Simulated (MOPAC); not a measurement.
**C3H9NSi (SMILES [H]/N=C(/[SiH3])CC) at PM3**

Aim: the adiabatic ionisation energy of C3H9NSi at PM3, from 2 runs. 

Program for the calculation: MOPAC 23.2.5.

9 further runs of the same task are left out: 1 that didn't finish, 8 set aside as unsound or not needed.

### Step 1. The system as given

The species is C3H9NSi (14 atoms), meant as a singlet with charge 0. SMILES: `[H]/N=C(/[SiH3])CC`. All atoms were displaced at random from a relaxed shape. The run starts from this shape.

Bond lengths: C1–C2 1.523 Å, C2–C3 1.490 Å, C3–N4 1.281 Å, C3–Si5 1.892 Å, C1–H6 1.111 Å, C1–H7 1.098 Å, C1–H8 1.060 Å, C2–H9 1.117 Å, C2–H10 1.090 Å, N4–H11 1.015 Å, Si5–H12 1.496 Å, Si5–H13 1.484 Å, Si5–H14 1.492 Å. Some angles: C1–C2–C3 113.6°, C2–C3–N4 125.0°, C2–C3–Si5 120.2°, N4–C3–Si5 114.8°, C1–C2–H9 110.3°, C1–C2–H10 108.9°, C3–C2–H9 109.5°, C3–C2–H10 108.6°, C2–C1–H6 110.6°, C2–C1–H7 110.1°.

### Step 2. A geometry optimisation at PM3

Input file c3h9nsi.mop:

```
PM3 GNORM=0.02 PRECISE EF DISP CYCLES=300 SINGLET BONDS AUX(PRECISION=6) THREADS=1
job C3H9NSi

C -0.785004 1 0.344324 1 1.491070 1
C 0.371401 1 -0.476750 1 0.935894 1
C 0.331150 1 -0.637015 1 -0.544579 1
N 0.314409 1 -1.759916 1 -1.161672 1
Si 0.246110 1 0.885390 1 -1.664502 1
H -0.789178 1 1.362360 1 1.046902 1
H -1.742505 1 -0.121784 1 1.221867 1
H -0.719393 1 0.442107 1 2.544915 1
H 0.399758 1 -1.482715 1 1.419543 1
H 1.309907 1 0.006750 1 1.207060 1
H 0.351374 1 -2.526542 1 -0.497544 1
H 1.060044 1 1.994598 1 -1.077053 1
H -1.146579 1 1.376377 1 -1.808245 1
H 0.780928 1 0.543938 1 -3.015242 1
```

Launch:

```console
$ mopac c3h9nsi.mop
```

c3h9nsi.out:

```text
MOPAC v23.2.5
PM3 CALCULATION RESULTS
[...]
 *  GNORM      - EXIT WHEN GRADIENT NORM DROPS BELOW 0.020
[...]
           Empirical Formula: C3 H9 N Si  =    14 atoms
      MOLECULAR POINT GROUP   :   C1
[...]
 CYCLE:     1 TIME:   0.008 TIME LEFT:  2.00D  GRAD.:    78.442 HEAT:  11.82003
[...]
 CYCLE:   116 TIME:   0.004 TIME LEFT:  2.00D  GRAD.:     0.012 HEAT:  8.613973
[...]
     SCF FIELD WAS ACHIEVED
[...]
                              SUM =          8.61397 KCAL/MOL = FINAL HEAT OF FORMATION
          TOTAL ENERGY            =       -728.54416 EV
          ELECTRONIC ENERGY       =      -2866.21616 EV
          CORE-CORE REPULSION     =       2137.67200 EV
          COSMO AREA              =        140.50 SQUARE ANGSTROMS
          COSMO VOLUME            =        135.76 CUBIC ANGSTROMS
          GRADIENT NORM           =          0.01208          =       0.00323 PER ATOM
          IONIZATION POTENTIAL    =          9.448023 EV
          HOMO LUMO ENERGIES (EV) =         -9.448  0.422
          NO. OF FILLED LEVELS    =         15
          MOLECULAR WEIGHT        =         87.1963         POINT GROUP:  C1
[...]
              NET ATOMIC CHARGES AND DIPOLE CONTRIBUTIONS
  ATOM NO.   TYPE          CHARGE      No. of ELECS.   s-Pop       p-Pop
    1          C          -0.106634        4.1066     1.13756     2.96908
    2          C          -0.099902        4.0999     1.15912     2.94078
    3          C          -0.222922        4.2229     1.26688     2.95604
    4          N          -0.069915        5.0699     1.58919     3.48072
    5         Si           0.507457        3.4925     0.93467     2.55787
    6          H           0.049477        0.9505     0.95052
    7          H           0.037836        0.9622     0.96216
    8          H           0.037513        0.9625     0.96249
    9          H           0.048202        0.9518     0.95180
   10          H           0.062234        0.9378     0.93777
   11          H           0.048455        0.9515     0.95155
   12          H          -0.102278        1.1023     1.10228
[...]
 DIPOLE           X         Y         Z       TOTAL
 POINT-CHG.     0.035     1.061    -0.143     1.071
 HYBRID         0.050    -0.296     1.778     1.803
 SUM            0.086     0.764     1.635     1.807
[...]
 * JOB ENDED NORMALLY *
[...]
```

It took 0.54 s on 1 thread of Arm Neoverse N1, shared host.

The path in brief:

```csv
step,energy from the first frame kept (eV),largest force (eV/Å)
0,0.0000,1.8377
5,-0.1019,0.3538
10,-0.1166,0.0970
15,-0.1253,0.1314
20,-0.1274,0.0251
25,-0.1279,0.0240
30,-0.1290,0.0265
35,-0.1303,0.0233
40,-0.1313,0.0181
45,-0.1319,0.0330
50,-0.1331,0.0257
55,-0.1336,0.0088
60,-0.1337,0.0045
65,-0.1337,0.0073
70,-0.1340,0.0249
75,-0.1356,0.0320
80,-0.1366,0.0263
85,-0.1381,0.0233
90,-0.1387,0.0321
95,-0.1389,0.0165
100,-0.1390,0.0131
105,-0.1390,0.0014
110,-0.1390,0.0049
115,-0.1390,0.0002
```

After the run. Bond lengths: C1–C2 1.514 Å, C2–C3 1.501 Å, C3–N4 1.281 Å, C3–Si5 1.850 Å, C1–H6 1.099 Å, C1–H7 1.098 Å, C1–H8 1.097 Å, C2–H9 1.110 Å, C2–H10 1.109 Å, N4–H11 0.991 Å, Si5–H12 1.495 Å, Si5–H13 1.496 Å, Si5–H14 1.494 Å. Some angles: C1–C2–C3 111.0°, C2–C3–N4 124.4°, C2–C3–Si5 114.9°, N4–C3–Si5 120.8°, C1–C2–H9 109.9°, C1–C2–H10 110.1°, C3–C2–H9 111.7°, C3–C2–H10 108.5°, C2–C1–H6 111.3°, C2–C1–H7 111.8°.

### Step 3. The doublet cation: a structure relaxation at PM3

Input file mol.mop:

```
PM3 GNORM=0.05 CYCLES=300 UHF DOUBLET CHARGE=1 DISP THREADS=1 AUX(PRECISION=6)
C3H9NSi

C     -0.937885 +1     0.094476 +1     1.469986 +1
C      0.415362 +1    -0.269240 +1     0.896437 +1
C      0.314106 +1    -0.578035 +1    -0.569129 +1
N      0.168321 +1    -1.756080 +1    -1.051896 +1
Si     0.419383 +1     0.894615 +1    -1.683758 +1
H     -1.389150 +1     0.936587 +1     0.925857 +1
H     -1.642451 +1    -0.745748 +1     1.417089 +1
H     -0.855028 +1     0.386944 +1     2.524459 +1
H      0.851667 +1    -1.117335 +1     1.464718 +1
H      1.125462 +1     0.572319 +1     1.031266 +1
H      0.120093 +1    -2.511260 +1    -0.412646 +1
H      1.737718 +1     1.566284 +1    -1.470692 +1
H     -0.666537 +1     1.858699 +1    -1.325506 +1
H      0.287345 +1     0.528147 +1    -3.126188 +1
```

Launch:

```console
$ mopac mol.mop
```

mol.out:

```text
MOPAC v23.2.5
PM3 CALCULATION RESULTS
[...]
 *  GNORM      - EXIT WHEN GRADIENT NORM DROPS BELOW 0.050
[...]
           Empirical Formula: C3 H9 N Si  =    14 atoms
      MOLECULAR POINT GROUP   :   C1
[...]
 CYCLE:     1 TIME:   0.012 TIME LEFT:  2.00D  GRAD.:   117.448 HEAT:  213.5971
[...]
 CYCLE:    85 TIME:   0.004 TIME LEFT:  2.00D  GRAD.:     0.050 HEAT:  199.0783
[...]
     SCF FIELD WAS ACHIEVED
[...]
                              SUM =        199.07832 KCAL/MOL = FINAL HEAT OF FORMATION
          TOTAL ENERGY            =       -720.28484 EV
          ELECTRONIC ENERGY       =      -2849.58327 EV
          CORE-CORE REPULSION     =       2129.29843 EV
          COSMO AREA              =        141.31 SQUARE ANGSTROMS
          COSMO VOLUME            =        135.57 CUBIC ANGSTROMS
          GRADIENT NORM           =          0.04986          =       0.01332 PER ATOM
          IONIZATION POTENTIAL    =         15.370349 EV
          ALPHA SOMO LUMO (EV)    =        -15.370 -5.372
          BETA  SOMO LUMO (EV)    =        -15.632 -6.737
          NO. OF ALPHA ELECTRONS  =         15
          NO. OF BETA  ELECTRONS  =         14
          MOLECULAR WEIGHT        =         87.1963         POINT GROUP:  C1
[...]
              NET ATOMIC CHARGES AND DIPOLE CONTRIBUTIONS
  ATOM NO.   TYPE          CHARGE      No. of ELECS.   s-Pop       p-Pop
    1          C          -0.122790        4.1228     1.13896     2.98383
    2          C          -0.060151        4.0602     1.15948     2.90067
    3          C          -0.209925        4.2099     1.32360     2.88633
    4          N           0.357944        4.6421     1.31817     3.32388
    5         Si           0.759908        3.2401     0.91688     2.32321
    6          H           0.067048        0.9330     0.93295
    7          H           0.052099        0.9479     0.94790
    8          H           0.084631        0.9154     0.91537
    9          H           0.082616        0.9174     0.91738
   10          H           0.101762        0.8982     0.89824
   11          H           0.173636        0.8264     0.82636
   12          H          -0.088699        1.0887     1.08870
[...]
 DIPOLE           X         Y         Z       TOTAL
 POINT-CHG.     0.444    -2.401    -1.701     2.976
 HYBRID        -0.025    -1.219     0.621     1.368
 SUM            0.419    -3.620    -1.080     3.801
[...]
                    (S**2)  =    0.770293
[...]
 * JOB ENDED NORMALLY *
[...]
```

It took 0.48 s on 1 thread of Arm Neoverse N1, shared host.

The path in brief:

```csv
step,energy from the first frame kept (eV),largest force (eV/Å)
0,0.0000,3.9432
4,-0.3745,2.0437
8,-0.5477,0.6738
12,-0.6180,0.3870
16,-0.6277,0.1831
20,-0.6288,0.0372
24,-0.6290,0.0263
28,-0.6292,0.0216
32,-0.6292,0.0055
36,-0.6293,0.0090
40,-0.6293,0.0070
44,-0.6294,0.0074
48,-0.6294,0.0032
52,-0.6294,0.0099
56,-0.6294,0.0054
60,-0.6295,0.0216
64,-0.6295,0.0068
68,-0.6295,0.0024
72,-0.6295,0.0040
76,-0.6293,0.0932
80,-0.6296,0.0026
84,-0.6296,0.0008
```

After the run. Bond lengths: C1–C2 1.514 Å, C2–C3 1.507 Å, C3–N4 1.246 Å, C3–Si5 1.920 Å, C1–H6 1.100 Å, C1–H7 1.098 Å, C1–H8 1.099 Å, C2–H9 1.110 Å, C2–H10 1.112 Å, N4–H11 0.978 Å, Si5–H12 1.485 Å, Si5–H13 1.486 Å, Si5–H14 1.483 Å. Some angles: C1–C2–C3 110.5°, C2–C3–N4 126.5°, C2–C3–Si5 113.8°, N4–C3–Si5 119.7°, C1–C2–H9 110.9°, C1–C2–H10 110.6°, C3–C2–H9 111.1°, C3–C2–H10 107.6°, C2–C1–H6 111.8°, C2–C1–H7 112.5°.

### Step 4. Summary of results

At PM3:

| quantity | value |
| --- | --- |
| run 1, PM3: total energy at the end | -26.77350 Eh |
| run 1, PM3: dipole moment | 1.81 D |
| run 1, PM3: HOMO energy | -9.45 eV |
| run 1, PM3: LUMO energy | 0.42 eV |
| run 1, PM3: HOMO–LUMO gap | 9.87 eV |
| run 1, PM3: heat of formation | 8.6 kcal/mol |
| doublet cation: total energy at the end | -26.46998 Eh |
| doublet cation: HOMO energy (over α and β) | -15.37 eV |
| doublet cation: LUMO energy (over α and β) | -6.74 eV |
| doublet cation: heat of formation | 199.1 kcal/mol |
| doublet cation: ⟨S²⟩ | 0.770 |
| adiabatic ionisation energy (to the doublet cation, no zero-point term) | 8.259 eV |

The adiabatic ionisation energy (to the doublet cation, no zero-point term) is 8.26 eV (190 kcal/mol). The optimisation (run 1, PM3) took 115 steps and changed the energy by -0.139 eV. The optimisation (doublet cation) took 84 steps and changed the energy by -0.630 eV.
